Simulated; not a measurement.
**Cl₂H₃InO: a reaction over two bond lengths**

A grid of runs gives the map.

The runs use an electronic-structure code; RKS PBE0-D4/def2-SVP.

## 1. Reference run: Cl₂H₃InO, relaxed

Input file input.yaml:

```yaml
crystal:
  periodic: [false, false, false]
  atoms:
    - { symbol: In, position_ang: [-0.184791, -1.827872, 0.265032] }
    - { symbol: O, position_ang: [1.273052, 0.075961, -0.156275] }
    - { symbol: Cl, position_ang: [-1.415434, 0.296899, -1.20606] }
    - { symbol: Cl, position_ang: [-0.700875, 0.422216, 1.943131] }
    - { symbol: H, position_ang: [0.082632, 0.5092, -0.252406] }
    - { symbol: H, position_ang: [-0.529557, 0.418477, 0.523861] }
    - { symbol: H, position_ang: [1.474973, 0.10522, -1.117182] }
basis:
  gaussian: { orbitals: def2-SVP }
hamiltonian:
  xc: pbe0
  dispersion: d4
output:
  forces: true
relax:
  f_tol: 0.02
  max_steps: 120
  constraints:
    - { distance: [0, 5] }
    - { distance: [1, 4] }
    - { distance: [0, 1] }
    - { distance: [4, 5] }
  escape_saddle: false
```

On the command line:

```
$ dft run input.yaml --threads 1 --pin off --max-ram 2560MiB --backend cpu --events-out ev --progress --plain --runs-dir out
```

Standard output (excerpt; [...] marks lines left out):

```text
Warning: RAYON_NUM_THREADS=1 ignored (pool sized by the plan → 1); use --threads N
[...]
Functional definition: PBE0
[...]
1022 factors; integrals over basis functions are off by at most 5.0e-4 eV
[...]
mean field -32295.54401190 eV, -1186.8393517314 hartree, gradient 4.0e-5 eV, S^2 0.000000; 0 other end points of the search recorded, 0 dependent functions left out
[...]
reference -32295.54403860 eV, -1186.8393527124 hartree; 33, 33 occupied and 58, 58 virtual orbitals, 1022 factors
relax step   1: F+E_penalty+E_count = -32295.71963295 eV  Δ(F+E_penalty+E_count) = +0.000e0 eV  max|allowed force component| = 6.211e-1 eV/Å  Δτ_max = 0.0000 Å  (25 SCF iters, accepted)
[...]
relax step   6: F+E_penalty+E_count = -32295.74674191 eV  Δ(F+E_penalty+E_count) = -3.578e-3 eV  max|allowed force component| = 7.469e-2 eV/Å  Δτ_max = 0.0736 Å  (28 SCF iters, accepted)
[...]
relax step   7: F+E_penalty+E_count = -32295.74759966 eV  Δ(F+E_penalty+E_count) = -8.578e-4 eV  max|allowed force component| = 1.878e-2 eV/Å  Δτ_max = 0.0273 Å  (26 SCF iters, accepted)
  distance In 0 - H 5 held at 2.287343 Å   reaction = -1.0731e0 eV/Å
  distance O 1 - H 4 held at 1.270448 Å   reaction = +2.1646e0 eV/Å
  distance In 0 - O 1 held at 2.434622 Å   reaction = +5.3861e-2 eV/Å
  distance H 4 - H 5 held at 0.992772 Å   reaction = -3.9172e0 eV/Å
1022 factors; integrals over basis functions are off by at most 4.5e-4 eV
[...]
mean field -32295.57191235 eV, -1186.8403770539 hartree, gradient 6.6e-6 eV, S^2 0.000000; 1 other end points of the search recorded, 0 dependent functions left out
[...]
reference -32295.57193898 eV, -1186.8403780326 hartree; 33, 33 occupied and 58, 58 virtual orbitals, 1022 factors
Total energy: -32295.74762629 eV, -1186.8468344222 hartree
Atom 0 at    -0.226477    -1.838531     0.246204 Å, force     0.097660    -1.010751    -0.164583 eV/Å
Atom 1 at     1.214078     0.084605    -0.145884 Å, force    -2.064075     0.628427    -0.293871 eV/Å
Atom 2 at    -1.427200     0.271348    -1.201980 Å, force     0.014358    -0.018780    -0.006613 eV/Å
Atom 3 at    -0.692877     0.436412     1.921159 Å, force     0.010342    -0.003283    -0.011183 eV/Å
Atom 4 at     0.020631     0.481591    -0.325112 Å, force     3.693654    -0.423832    -3.225196 eV/Å
Atom 5 at    -0.399252     0.418845     0.572305 Å, force    -1.736387     0.816715     3.703314 eV/Å
Atom 6 at     1.511097     0.145832    -1.066591 Å, force    -0.015552     0.011504    -0.001868 eV/Å
Dipole moment:     0.302936    -0.461853    -0.101761 e Å
```

It took 66 s on 1 thread of Arm Neoverse N1, shared host; peak memory 0.21 GiB.

Relaxation path:

```
step  energy from step 1 (eV)  largest force component (eV/Å)
   1                   0.0000                          0.6211
   2                  -0.0138                          0.2951
   3                  -0.0181                          0.1160
   4                  -0.0211                          0.0938
   5                  -0.0235                          0.1067
   6                  -0.0271                          0.0747
   7                  -0.0280                          0.0188
```

Distances of close pairs at the start and the end, largest changes first:

```
   bond  before (Å)  after (Å)  change (Å)
 Cl4–H6       1.430      1.381      -0.049
In1–Cl3       2.862      2.827      -0.036
  O2–H7       0.982      0.969      -0.013
In1–Cl4       2.854      2.863      +0.009
 In1–O2       2.435      2.435      +0.000
```

## 2. Plan of the scan

- distance In1–H6 (bond that forms): 7 values from 1.557 to 2.757 Å
- distance In1–O2 (bond that breaks): 7 values from 1.872 to 3.372 Å

Relaxed at each point: all other coordinates. Energies count from a guessed transition structure relaxed with its forming and breaking bonds held. Points are written as (first, second).

Below, 3 of the grid's runs; all are launched alike.

## 3. The run at (1.557 Å, 2.776 Å)

Input file input.yaml:

```yaml
crystal:
  periodic: [false, false, false]
  atoms:
    - { symbol: In, position_ang: [-0.807066, -0.997794, 0.321905] }
    - { symbol: O, position_ang: [1.383078, 0.387634, -0.673098] }
    - { symbol: Cl, position_ang: [-1.498017, 0.113908, -1.75394] }
    - { symbol: Cl, position_ang: [-1.039011, 0.428496, 2.815141] }
    - { symbol: H, position_ang: [0.75365, 0.695005, -1.349338] }
    - { symbol: H, position_ang: [-0.853375, -0.54104, 1.809682] }
    - { symbol: H, position_ang: [2.060742, -0.086106, -1.170252] }
basis:
  gaussian: { orbitals: def2-SVP }
hamiltonian:
  xc: pbe0
  dispersion: d4
output:
  forces: true
relax:
  f_tol: 0.02
  max_steps: 50
  escape_saddle: false
  constraints: [{ distance: [0, 5] }, { distance: [0, 1] }]
scf:
  lower_state_search: "off"
```

On the command line:

```
$ dft run input.yaml --threads 1 --pin off --max-ram 2560MiB --backend cpu --events-out ev --progress --plain --runs-dir out
```

Standard output (excerpt; [...] marks lines left out):

```text
Warning: RAYON_NUM_THREADS=1 ignored (pool sized by the plan → 1); use --threads N
[...]
Functional definition: PBE0
[...]
1012 factors; integrals over basis functions are off by at most 2.9e-4 eV
[...]
mean field -32296.16347252 eV, -1186.8621164894 hartree, gradient 2.6e-6 eV, S^2 0.000000; 0 other end points of the search recorded, 0 dependent functions left out
[...]
reference -32296.16350305 eV, -1186.8621176112 hartree; 33, 33 occupied and 58, 58 virtual orbitals, 1012 factors
relax step   1: F+E_penalty+E_count = -32296.29365627 eV  Δ(F+E_penalty+E_count) = +0.000e0 eV  max|allowed force component| = 5.075e-1 eV/Å  Δτ_max = 0.0000 Å  (15 SCF iters, accepted)
[...]
relax step   7: F+E_penalty+E_count = -32296.31509699 eV  Δ(F+E_penalty+E_count) = -2.561e-4 eV  max|allowed force component| = 9.509e-2 eV/Å  Δτ_max = 0.0104 Å  (19 SCF iters, accepted)
[...]
  distance In 0 - H 5 held at 1.557000 Å   reaction = -5.1766e0 eV/Å
  distance In 0 - O 1 held at 2.775999 Å   reaction = +3.7999e-1 eV/Å
Total energy: -32296.31533388 eV, -1186.8676972913 hartree
Atom 0 at    -0.815694    -0.993274     0.301410 Å, force     0.352423    -1.144880    -5.131916 eV/Å
Atom 1 at     1.383649     0.399430    -0.662664 Å, force    -0.299501    -0.191854     0.136826 eV/Å
Atom 2 at    -1.526105     0.110704    -1.755103 Å, force     0.000050     0.004046    -0.002488 eV/Å
Atom 3 at    -1.030587     0.468952     2.802460 Å, force     0.000891     0.001178    -0.000219 eV/Å
Atom 4 at     0.763246     0.704372    -1.347178 Å, force     0.000841    -0.000788    -0.006193 eV/Å
Atom 5 at    -0.830100    -0.593306     1.806092 Å, force    -0.049768     1.329923     5.003695 eV/Å
Atom 6 at     2.055592    -0.096775    -1.144916 Å, force    -0.004936     0.002376     0.000296 eV/Å
Dipole moment:     0.480121    -0.542392    -0.288760 e Å
Checks for a lower state left out: stability, starts, cluster_reference, orbital_swaps, neighbouring_geometries, increment
```

Run time: 49 s. Hardware: 1 thread of Arm Neoverse N1, shared host; peak memory 0.18 GiB.

The steps of the relaxation:

```
step  energy from step 1 (eV)  largest force component (eV/Å)
   1                   0.0000                          0.5075
   2                   0.0002                          0.3962
   3                  -0.0119                          0.2731
   4                  -0.0177                          0.1547
   5                  -0.0208                          0.1218
   6                  -0.0212                          0.0913
   7                  -0.0214                          0.0951
   8                  -0.0216                          0.0062
```

Close pairs (by a distance rule), those that changed most:

```
   bond  before (Å)  after (Å)  change (Å)
 Cl4–H6       1.409      1.470      +0.061
In1–Cl4       2.882      2.905      +0.023
In1–Cl3       2.454      2.440      -0.014
  O2–H5       0.974      0.973      -0.001
  O2–H7       0.965      0.965      -0.000
 In1–H6       1.557      1.557      +0.000
```

Energy on the map's scale: −0.57 eV.

## 4. Grid point (1.861 Å, 2.503 Å)

Input file input.yaml:

```yaml
crystal:
  periodic: [false, false, false]
  atoms:
    - { symbol: In, position_ang: [-0.292247, -1.544932, 0.35093] }
    - { symbol: O, position_ang: [1.336824, 0.162307, -0.483618] }
    - { symbol: Cl, position_ang: [-1.650957, 0.318869, -0.933293] }
    - { symbol: Cl, position_ang: [-0.908247, 0.399222, 2.246829] }
    - { symbol: H, position_ang: [0.61424, 0.661509, -0.909324] }
    - { symbol: H, position_ang: [-1.062852, 0.052482, 0.914629] }
    - { symbol: H, position_ang: [1.963239, -0.049355, -1.186051] }
basis:
  gaussian: { orbitals: def2-SVP }
hamiltonian:
  xc: pbe0
  dispersion: d4
output:
  forces: true
relax:
  f_tol: 0.02
  max_steps: 50
  escape_saddle: false
  constraints: [{ distance: [0, 5] }, { distance: [0, 1] }]
scf:
  lower_state_search: "off"
```

On the command line:

```
$ dft run input.yaml --threads 1 --pin off --max-ram 2560MiB --backend cpu --events-out ev --progress --plain --runs-dir out
```

Standard output (excerpt; [...] marks lines left out):

```text
Warning: RAYON_NUM_THREADS=1 ignored (pool sized by the plan → 1); use --threads N
[...]
Functional definition: PBE0
[...]
1015 factors; integrals over basis functions are off by at most 2.4e-4 eV
[...]
mean field -32297.05349667 eV, -1186.8948242735 hartree, gradient 2.3e-6 eV, S^2 0.000000; 0 other end points of the search recorded, 0 dependent functions left out
[...]
reference -32297.05352426 eV, -1186.8948252875 hartree; 33, 33 occupied and 58, 58 virtual orbitals, 1015 factors
relax step   1: F+E_penalty+E_count = -32297.20532763 eV  Δ(F+E_penalty+E_count) = +0.000e0 eV  max|allowed force component| = 1.392e-1 eV/Å  Δτ_max = 0.0000 Å  (15 SCF iters, accepted)
[...]
relax step   5: F+E_penalty+E_count = -32297.21408925 eV  Δ(F+E_penalty+E_count) = -3.614e-4 eV  max|allowed force component| = 6.968e-2 eV/Å  Δτ_max = 0.0095 Å  (19 SCF iters, accepted)
[...]
  distance In 0 - H 5 held at 1.861000 Å   reaction = -2.9470e0 eV/Å
  distance In 0 - O 1 held at 2.503000 Å   reaction = -1.1241e-1 eV/Å
Total energy: -32297.21426152 eV, -1186.9007322728 hartree
Atom 0 at    -0.323606    -1.539659     0.324776 Å, force     1.077824    -2.598207    -0.963595 eV/Å
Atom 1 at     1.315133     0.175180    -0.474517 Å, force     0.070909     0.078409    -0.038756 eV/Å
Atom 2 at    -1.630082     0.291862    -0.982584 Å, force     0.001281    -0.000723    -0.000012 eV/Å
Atom 3 at    -0.873901     0.401325     2.264732 Å, force     0.000941    -0.000190    -0.000811 eV/Å
Atom 4 at     0.605478     0.669200    -0.930660 Å, force    -0.001482     0.000127     0.003351 eV/Å
Atom 5 at    -1.051033     0.052801     0.955839 Å, force    -1.152579     2.522056     0.999620 eV/Å
Atom 6 at     1.958012    -0.050606    -1.157485 Å, force     0.003106    -0.001472     0.000203 eV/Å
Dipole moment:     0.620897    -0.267940    -0.223143 e Å
Checks for a lower state left out: stability, starts, cluster_reference, orbital_swaps, neighbouring_geometries, increment
```

It took 38 s on 1 thread of Arm Neoverse N1, shared host; peak memory 0.18 GiB.

Step by step: (the energy doesn't fall at every step)

```
step  energy from step 1 (eV)  largest force component (eV/Å)
   1                   0.0000                          0.1392
   2                   0.0099                          0.2722
   3                  -0.0067                          0.1196
   4                  -0.0084                          0.0712
   5                  -0.0088                          0.0697
   6                  -0.0089                          0.0034
```

Distances of close pairs at the start and the end, largest changes first:

```
   bond  before (Å)  after (Å)  change (Å)
In1–Cl3       2.640      2.602      -0.038
 Cl4–H6       1.385      1.366      -0.019
In1–Cl4       2.785      2.799      +0.014
  O2–H5       0.976      0.978      +0.002
  O2–H7       0.965      0.965      +0.000
 In1–O2       2.503      2.503      +0.000
 In1–H6       1.861      1.861      +0.000
```

That is −1.47 eV from the zero.

(Part 1 of 2 ends here.)
